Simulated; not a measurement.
A first try at vertical energies of changing the electron count of CH₄BrFOSi, SMILES C[Si](O)(F)Br, using the Python package of the program (0.2.0).

`ip_ch4brfosi.py`:
```python
"""Vertical ionisation energy of CH4BrFOSi."""

import dft as az


def energy(molecule, charge=0, unpaired=0):
    calc = molecule.calculation().basis(gaussian="def2-SVPD").functional("HF")
    if charge:
        calc = calc.charge(charge)
    if unpaired:
        calc = calc.spin("collinear", total=unpaired)
    report = calc.report
    if report["published_state_doubts"]:
        print("  doubts:", report["published_state_doubts"])
    return report["free_energy_ev"]


def main() -> None:
    geometry_ang = [
        ("C", (-1.1407, -0.2539, 0.4981)),
        ("Si", (0.5079, 0.2068, -0.0695)),
        ("O", (1.0955, -0.8069, -1.2353)),
        ("F", (1.5838, 0.1517, 1.1782)),
        ("Br", (0.5585, 2.2497, -0.9142)),
        ("H", (-1.9027, -0.1576, -0.3444)),
        ("H", (-1.5153, 0.4871, 1.2597)),
        ("H", (-1.1912, -1.1999, 0.9042)),
        ("H", (2.0926, -0.7234, -1.294)),
    ]
    mol = az.Crystal.molecule()
    for symbol, xyz in geometry_ang:
        mol = mol.atom(symbol, xyz)

    # total-energy differences at one geometry
    parent = energy(mol, 0, 0)
    cation = energy(mol, 1, 1)
    print(f"E(N)   = {parent:.5f} eV")
    print(f"E(N-1) = {cation:.5f} eV  (1 unpaired)")
    print(f"vertical ionisation energy {cation - parent:.3f} eV")


if __name__ == "__main__":
    main()
```

```console
$ python ip_ch4brfosi.py
Traceback (most recent call last):
  File "ip_ch4brfosi.py", line 43, in <module>
    main()
    ~~~~^^
  File "ip_ch4brfosi.py", line 35, in main
    parent = energy(mol, 0, 0)
  File "ip_ch4brfosi.py", line 12, in energy
    report = calc.report
             ^^^^^^^^^^^
AttributeError: 'Calculation' object has no attribute 'report'
```

Why does it end like this?

The fault: the calculation is never run. The correction:

```diff
--- before
+++ after
@@ -11,3 +11,3 @@
         calc = calc.spin("collinear", total=unpaired)
-    report = calc.report
+    report = calc.run().report
     if report["published_state_doubts"]:
```

The mended script runs so:

```console
$ python ip_ch4brfosi.py
E(N)   = -83687.66031 eV
E(N-1) = -83677.29705 eV  (1 unpaired)
vertical ionisation energy 10.363 eV
```

Total energies depend on the basis set; only differences at equal settings carry meaning. The geometry is a force-field or estimated start, not a minimum of this method, and the basis set is short of its limit. All parts are taken at fixed geometry, without zero-point energy. At an unrelaxed start these energies can be a whole eV from those at the minimum, and a small affinity can change sign. Hartree-Fock leaves correlation out, so bond, atomisation and ionisation energies come out well too low. Run time: 64 s on 1 thread of Arm Neoverse V2, on a shared host, peak memory 0.69 GiB.
